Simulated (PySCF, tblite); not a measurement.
# C₅H₁₅BGeO: geometry, infrared bands and NMR shifts

What infrared bands and NMR shifts should C₅H₁₅BGeO (`BC[C@](C)([CH2][GeH3])OC`) show?

Computed with tblite 0.8.0 and PySCF 2.14.0, with density-fitted response routines of our own, on a single molecule in the gas phase. Atoms count from 0, in the outputs and in this text.

## (1) The molecule as given

23 atoms, charge 0, multiplicity 1; geometry from: force field or distance geometry start.

Bonds of the start (Å): B0–C1 1.61, C1–C2 1.57, C2–C3 1.57, C2–C4 1.55, C4–Ge5 1.96, C2–O6 1.43, O6–C7 1.41, B0–H8 1.18, B0–H9 1.19, C1–H10 1.10, C1–H11 1.11, C3–H12 1.10, C3–H13 1.11, C3–H14 1.11, C4–H15 1.11, C4–H16 1.11, Ge5–H17 1.55, Ge5–H18 1.55, Ge5–H19 1.55, C7–H20 1.11, C7–H21 1.11, C7–H22 1.11.

## (2) Relaxing the molecule with GFN2-xTB

Job settings and geometry (Å):

```
{"job": {"kind": "relax", "xc": "GFN2-xTB", "basis": "xTB"}, "charge": 0, "multiplicity": 1}
B     -2.032800    -1.315200     1.159400
C     -1.507700    -0.816600    -0.274500
C     -0.117900    -0.089000    -0.206500
C      0.135500     0.597400    -1.593200
C      0.983500    -1.143900     0.042100
Ge     2.766800    -0.364200     0.235100
O     -0.067500     0.843500     0.875200
C     -0.858700     2.000500     0.703600
H     -1.442800    -2.124600     1.783900
H     -3.069700    -0.898600     1.582400
H     -2.285400    -0.166300    -0.705900
H     -1.438200    -1.710900    -0.929900
H      0.293300    -0.173500    -2.364500
H      1.032400     1.247600    -1.541600
H     -0.731500     1.219900    -1.899600
H      0.778300    -1.700400     0.983300
H      1.019300    -1.876500    -0.792900
H      2.740000     0.742700     1.317200
H      3.759000    -1.471100     0.682500
H      3.260500     0.227000    -1.105600
H     -0.940800     2.528200     1.677300
H     -0.385300     2.701300    -0.011800
H     -1.895000     1.769700     0.394400
```

Run with:

```bash
$ OMP_NUM_THREADS=1 python probes_run.py task.json out
```

One launch serves the whole session: the jobs run in the order shown.

The program printed:

```text
step      E/eV     max force
  0    -695.10314    1.143
  1    -695.20103    0.575
  2    -695.27835    0.472
  3    -695.29721    0.306
  4    -695.32064    0.281
  5    -695.33021    0.289
  6    -695.34245    0.258
  7    -695.34776    0.170
  8    -695.35207    0.182
  9    -695.35542    0.172
 10    -695.35830    0.109
 11    -695.36036    0.101
 12    -695.36239    0.124
 13    -695.36486    0.153
 14    -695.36765    0.123
 15    -695.37013    0.102
 16    -695.37214    0.110
 17    -695.37405    0.135
 18    -695.37623    0.142
 19    -695.37846    0.119
 20    -695.38030    0.111
 21    -695.38190    0.097
 22    -695.38381    0.117
 23    -695.38632    0.139
 24    -695.38908    0.113
 25    -695.39141    0.101
 26    -695.39316    0.099
 27    -695.39477    0.120
 28    -695.39652    0.108
 29    -695.39825    0.084
 30    -695.40008    0.106
 31    -695.40242    0.134
 32    -695.40541    0.169
 33    -695.40843    0.157
 34    -695.41072    0.099
 35    -695.41235    0.082
 36    -695.41398    0.100
 37    -695.41619    0.108
 38    -695.41899    0.103
 39    -695.42184    0.103
 40    -695.42385    0.275
 41    -695.42743    0.181
 42    -695.43249    0.126
 43    -695.44199    0.121
 44    -695.44656    0.127
 45    -695.45106    0.147
 46    -695.45582    0.155
 47    -695.46074    0.192
 48    -695.46513    0.187
 49    -695.46973    0.153
 50    -695.47438    0.167
 51    -695.47774    0.152
 52    -695.48349    0.188
 53    -695.48914    0.164
 54    -695.49496    0.163
 55    -695.49749    0.265
 56    -695.50249    0.141
 57    -695.50582    0.120
 58    -695.51203    0.112
 59    -695.51574    0.126
 60    -695.52030    0.128
 61    -695.52359    0.129
 62    -695.52632    0.093
 63    -695.52883    0.144
 64    -695.53115    0.095
 65    -695.53457    0.110
 66    -695.53625    0.095
 67    -695.53836    0.083
 68    -695.53995    0.082
 69    -695.54143    0.082
 70    -695.54272    0.069
 71    -695.54389    0.055
 72    -695.54483    0.060
 73    -695.54553    0.061
 74    -695.54619    0.064
 75    -695.54696    0.053
 76    -695.54779    0.055
 77    -695.54847    0.056
 78    -695.54899    0.050
 79    -695.54953    0.048
 80    -695.55018    0.051
 81    -695.55081    0.057
 82    -695.55129    0.044
 83    -695.55167    0.045
 84    -695.55214    0.049
 85    -695.55273    0.061
 86    -695.55328    0.058
 87    -695.55360    0.043
 88    -695.55380    0.030
 89    -695.55403    0.049
 90    -695.55437    0.063
 91    -695.55472    0.053
 92    -695.55498    0.034
 93    -695.55514    0.027
 94    -695.55530    0.026
 95    -695.55550    0.035
 96    -695.55572    0.036
 97    -695.55590    0.025
 98    -695.55603    0.021
 99    -695.55611    0.019
100    -695.55617    0.016
101    -695.55622    0.014
102    -695.55626    0.016
103    -695.55631    0.013
104    -695.55637    0.019
105    -695.55644    0.021
106    -695.55654    0.021
107    -695.55665    0.024
108    -695.55678    0.027
109    -695.55689    0.024
110    -695.55697    0.021
111    -695.55704    0.017
112    -695.55709    0.015
113    -695.55713    0.014
114    -695.55716    0.014
115    -695.55718    0.011
116    -695.55720    0.009
```

The steps of the relaxation: (not every step is listed)

| step | energy from step 0 (eV) | largest force (eV/Å) |
| --- | --- | --- |
| 0 | 0.0000 | 1.1432 |
| 1 | -0.0979 | 0.5752 |
| 2 | -0.1752 | 0.4724 |
| 3 | -0.1941 | 0.3063 |
| 4 | -0.2175 | 0.2814 |
| 5 | -0.2271 | 0.2891 |
| 6 | -0.2393 | 0.2575 |
| 7 | -0.2446 | 0.1696 |
| 8 | -0.2489 | 0.1817 |
| 18 | -0.2731 | 0.1421 |
| 28 | -0.2934 | 0.1077 |
| 38 | -0.3158 | 0.1034 |
| 48 | -0.3620 | 0.1866 |
| 58 | -0.4089 | 0.1120 |
| 68 | -0.4368 | 0.0818 |
| 78 | -0.4458 | 0.0503 |
| 88 | -0.4507 | 0.0296 |
| 98 | -0.4529 | 0.0207 |
| 108 | -0.4536 | 0.0269 |
| 111 | -0.4539 | 0.0171 |
| 112 | -0.4539 | 0.0153 |
| 113 | -0.4540 | 0.0141 |
| 114 | -0.4540 | 0.0139 |
| 115 | -0.4540 | 0.0110 |
| 116 | -0.4541 | 0.0087 |

Distances of close pairs at the start and the end, largest changes first:

| bond | before (Å) | after (Å) | change (Å) |
| --- | --- | --- | --- |
| Ge5–H17 | 1.548 | 1.489 | -0.060 |
| Ge5–H19 | 1.546 | 1.492 | -0.054 |
| Ge5–H18 | 1.552 | 1.509 | -0.043 |
| C2–C3 | 1.568 | 1.532 | -0.036 |
| B0–C1 | 1.606 | 1.573 | -0.033 |
| C1–C2 | 1.570 | 1.543 | -0.027 |
| B0–H9 | 1.195 | 1.170 | -0.024 |
| C4–H15 | 1.113 | 1.090 | -0.023 |

The end geometry stands in the next job.

## (3) Harmonic vibrations with GFN2-xTB

Job settings and geometry (Å):

```
{"job": {"kind": "ir", "xc": "GFN2-xTB", "basis": "xTB"}, "charge": 0, "multiplicity": 1}
B     -1.957711    -0.926605     1.217953
C     -1.493686    -0.711770    -0.269579
C     -0.071816    -0.145571    -0.467337
C      0.079171     0.405635    -1.889123
C      1.006837    -1.188776    -0.195986
Ge     2.566092    -0.273480     0.597629
O      0.240088     0.888125     0.477412
C     -0.754067     1.817708     0.792842
H     -1.185982    -1.165862     2.062507
H     -3.099714    -0.887862     1.471681
H     -2.205914    -0.094500    -0.824921
H     -1.510456    -1.687955    -0.765309
H     -0.147798    -0.367862    -2.618790
H      1.101651     0.747082    -2.037443
H     -0.593420     1.244991    -2.055522
H      0.642229    -1.925326     0.519678
H      1.270499    -1.723067    -1.107611
H      2.384328     0.101452     2.026737
H      3.739002    -1.222919     0.565784
H      3.003513     0.928323    -0.170894
H     -0.284875     2.551481     1.446593
H     -1.146166     2.326327    -0.094748
H     -1.586558     1.337414     1.328525
```

The program printed:

```text
mode    cm-1     km/mol
  1      51.7      2.13
  2      66.0      1.15
  3     134.7      2.27
  4     140.3      4.93
  5     195.0      1.18
  6     200.3      0.37
  7     223.1      0.10
  8     224.9      1.52
  9     245.7      1.92
 10     302.6      2.53
 11     321.2      1.30
 12     356.0      2.38
 13     388.6      3.29
 14     463.7     23.22
 15     486.3     32.20
 16     502.5     25.36
 17     547.7     26.77
 18     640.5     11.49
 19     668.2     30.54
 20     732.9     28.12
 21     775.1    108.07
 22     787.8    375.36
 23     837.8     43.30
 24     864.1    115.43
 25     886.4    190.15
 26     890.4     93.76
 27     935.8     25.33
 28     954.5     11.98
 29     998.6      3.83
 30    1011.3     36.37
 31    1072.9     62.43
 32    1097.8     63.33
 33    1129.9     15.12
 34    1130.7     20.12
 35    1164.2     11.11
 36    1193.6     39.04
 37    1198.3     18.91
 38    1222.7     40.31
 39    1256.5     66.42
 40    1313.4     25.06
 41    1394.6      8.01
 42    1402.0      0.72
 43    1454.6      6.09
 44    1460.8      3.16
 45    1468.7      3.27
 46    1484.5      1.11
 47    1490.9      1.70
 48    1496.0      2.31
 49    1940.1    330.22
 50    2050.0    370.30
 51    2101.5    430.71
 52    2636.9    105.37
 53    2672.8    131.42
 54    2861.2     83.82
 55    2924.6     30.09
 56    2935.5     34.86
 57    2962.0     38.80
 58    2974.3     40.34
 59    2989.1     25.89
 60    3020.4     11.15
 61    3021.5     50.06
 62    3027.4     26.04
 63    3035.1     31.78
```

Which atoms move in the most intense modes:

| cm⁻¹ | km/mol | atoms |
| --- | --- | --- |
| 775 | 108.1 | C4 30 %, H16 26 %, H15 23 % |
| 788 | 375.4 | H19 36 %, H17 35 %, H18 25 % |
| 864 | 115.4 | H19 44 %, H17 30 %, H18 22 % |
| 886 | 190.2 | H9 23 %, B0 19 %, H8 14 %, C1 11 % |
| 1940 | 330.2 | H18 86 % |
| 2050 | 370.3 | H19 65 %, H17 21 %, H18 12 % |
| 2102 | 430.7 | H17 72 %, H19 26 % |
| 2673 | 131.4 | H8 65 %, H9 24 %, B0 11 % |

## (4) Nuclear shieldings: PBE0/pcSseg-1

Same as in step 3 but for these lines:

```diff
@@ -1,2 +1,2 @@
-{"job": {"kind": "ir", "xc": "GFN2-xTB", "basis": "xTB"}, "charge": 0, "multiplicity": 1}
+{"job": {"kind": "nmr", "xc": "PBE0", "basis": "pcSseg-1"}, "charge": 0, "multiplicity": 1}
 B     -1.957711    -0.926605     1.217953
```

Level: GIAO PBE0/pcSseg-1 NMR shielding, non-relativistic, gas phase.

The program printed:

```text
coarse grid: 80760 points
cycle   1  E = -2375.5828388569  dE =  1.499e-03  |g| = 1.030e+00  |ddm| = 4.126e+00
cycle   2  E = -2375.5072259298  dE =  7.561e-02  |g| = 1.170e+00  |ddm| = 1.527e+00
cycle   3  E = -2375.6939382542  dE = -1.867e-01  |g| = 1.977e-01  |ddm| = 1.078e+00
cycle   4  E = -2375.7002380974  dE = -6.300e-03  |g| = 6.515e-02  |ddm| = 1.931e-01
cycle   5  E = -2375.7008500707  dE = -6.120e-04  |g| = 8.714e-03  |ddm| = 5.743e-02
cycle   6  E = -2375.7008648000  dE = -1.473e-05  |g| = 3.163e-03  |ddm| = 1.185e-02
cycle   7  E = -2375.7008671312  dE = -2.331e-06  |g| = 7.817e-04  |ddm| = 3.450e-03
final grid: 172080 points
cycle   8  E = -2375.7009684475  dE = -7.128e-08  |g| = 9.885e-04  |ddm| = 3.429e-03
cycle   9  E = -2375.7009682443  dE =  2.032e-07  |g| = 1.353e-03  |ddm| = 2.322e-03
cycle  10  E = -2375.7009686824  dE = -4.381e-07  |g| = 6.143e-05  |ddm| = 1.322e-03
cycle  11  E = -2375.7009686834  dE = -1.000e-09  |g| = 1.660e-05  |ddm| = 8.525e-05
converged SCF energy = -2375.7009686834

GIAO shielding tensors (ppm)
atom      isotropic    diamagn.    paramagn.     s11        s22        s33       span
  0 B       13.199     193.062    -179.863    -63.202    -31.866    134.663    197.865
  1 C      141.114     252.636    -111.522    118.483    132.455    172.403     53.920
  2 C      105.917     244.256    -138.339     80.930     92.316    144.506     63.576
  3 C      159.401     248.319     -88.919    140.668    151.048    186.486     45.818
  4 C      155.640     253.283     -97.643    121.592    151.085    194.243     72.651
  5 Ge    1583.534    2753.770   -1170.236   1504.444   1561.239   1684.920    180.475
  6 O      263.693     403.364    -139.670    208.670    243.126    339.285    130.615
  7 C      130.648     245.626    -114.978    100.216    116.191    175.536     75.319
  8 H       23.915      31.168      -7.253     14.520     26.803     30.422     15.901
  9 H       23.597      30.082      -6.485     16.831     25.970     27.990     11.159
 10 H       29.305      32.955      -3.651     25.325     27.930     34.659      9.335
 11 H       30.391      31.988      -1.597     25.153     29.717     36.304     11.151
 12 H       30.837      31.835      -0.997     27.514     28.068     36.930      9.416
 13 H       30.241      32.026      -1.784     24.925     30.553     35.246     10.321
 14 H       30.304      32.028      -1.724     26.024     28.784     36.105     10.081
 15 H       29.569      33.444      -3.875     24.931     29.402     34.375      9.443
 16 H       30.341      32.873      -2.532     25.035     29.471     36.518     11.483
 17 H       28.143      29.927      -1.784     20.776     24.122     39.531     18.754
 18 H       28.347      28.686      -0.338     21.581     22.505     40.957     19.376
 19 H       28.032      29.973      -1.941     20.919     24.609     38.568     17.649
 20 H       28.034      29.871      -1.837     23.344     25.893     34.865     11.521
 21 H       28.658      31.151      -2.494     24.202     25.964     35.808     11.605
 22 H       30.402      31.600      -1.198     26.417     28.465     36.322      9.905
```

It took 1.8 min on 1 thread of Arm Neoverse N1, shared host; peak memory 1 GiB.

The references, computed at this level on geometries of the same kind, shield at (ppm): 1H TMS 31.72, 13C TMS 186.9, 17O H2O 336.1, 11B BF3·OEt2 100.1, 73Ge GeMe4 1331. Their shielding less the atom's gives the shift. The references are single molecules in the gas phase, so shifts against H2O, NH3, PH3, H3PO4 or CFCl3 are not on the usual liquid scales and can be off by tens of ppm. Atoms listed in one row are averaged.

| atoms | environment | σ (ppm) | δ (ppm) |
| --- | --- | --- | --- |
| C2 | fully substituted sp3 carbon bonded to O | 105.9 | 81.0 |
| C7 | methyl carbon bonded to O | 130.6 | 56.3 |
| C1 | sp3 CH2 bonded to B | 141.1 | 45.8 |
| C4 | sp3 CH2 bonded to Ge | 155.6 | 31.3 |
| C3 | methyl carbon | 159.4 | 27.5 |
| H8, H9 | hydrogen on a boron bonded to C | 23.76 | 7.96 |
| H17, H18, H19 | hydrogen on a germanium bonded to C | 28.17 | 3.54 |
| H20, H21, H22 | hydrogen on a methyl carbon bonded to O | 29.03 | 2.69 |
| H10 | hydrogen on an sp3 CH2 bonded to B | 29.30 | 2.41 |
| H15 | hydrogen on an sp3 CH2 bonded to Ge | 29.57 | 2.15 |
| H16 | hydrogen on an sp3 CH2 bonded to Ge | 30.34 | 1.38 |
| H11 | hydrogen on an sp3 CH2 bonded to B | 30.39 | 1.33 |
| H12, H13, H14 | hydrogen on a methyl carbon | 30.46 | 1.26 |
| B0 | boron bonded to C, 2 H | 13.2 | 86.9 |
| Ge5 | germanium bonded to C, 3 H | 1584 | -253 |
| O6 | ether oxygen | 263.7 | 72.4 |

The run also stored atomic charges by several schemes (e):

| atoms | Mulliken | IAO | Hirshfeld | ESP fit |
| --- | --- | --- | --- | --- |
| B0 | 0.13 | 0.04 | 0.15 | 0.36 |
| C1 | -0.36 | -0.42 | -0.15 | -0.35 |
| C2 | -0.16 | 0.24 | 0.09 | 0.65 |
| C3 | -0.12 | -0.43 | -0.13 | -0.67 |
| C4 | -0.41 | -0.50 | -0.16 | -0.49 |
| Ge5 | 0.31 | 0.50 | 0.28 | 0.34 |
| O6 | -0.54 | -0.39 | -0.10 | -0.27 |
| C7 | 0.00 | -0.18 | -0.03 | -0.27 |

Mayer bond orders: B0–C1 0.99, C1–C2 0.99, C2–C3 1.03, C2–C4 0.96, C4–Ge5 0.91, C2–O6 0.84, O6–C7 0.94.

## (5) Outcome

| quantity | value |
| --- | --- |
| strongest single infrared mode (GFN2-xTB) | 2102 cm⁻¹, 431 km/mol |
| zero-point energy (GFN2-xTB) | 115.0 kcal/mol |
| 13C shifts against TMS (PBE0/pcSseg-1) | 81.0, 56.3, 45.8, 31.3, 27.5 ppm |
| 1H shifts against TMS (PBE0/pcSseg-1, means over atoms taken as alike) | 7.96, 3.54, 2.69, 2.41, 2.15, 1.38, 1.33, 1.26 ppm |
| 11B shifts against BF3·OEt2 (PBE0/pcSseg-1) | 86.9 ppm |
| 73Ge shifts against GeMe4 (PBE0/pcSseg-1) | -253 ppm |
| 17O shifts against H2O (PBE0/pcSseg-1) | 72.4 ppm |

Over 116 steps the energy fell by 0.454 eV; of the close pairs, Ge5–H17 changed most, 1.548 to 1.489 Å. All 63 modes are real, so the xTB geometry is a minimum. The strongest single mode, at 2102 cm⁻¹, moves mainly H17. Unscaled tight-binding wavenumbers are off by several per cent, some by more. Its intensities can rank the bands wrongly. At PBE0/pcSseg-1: The widest tensor belongs to B0: span 198 ppm, with a paramagnetic part of -180 ppm. Spin-orbit coupling is left out, which matters for shieldings and couplings at and beside the heavy atoms.
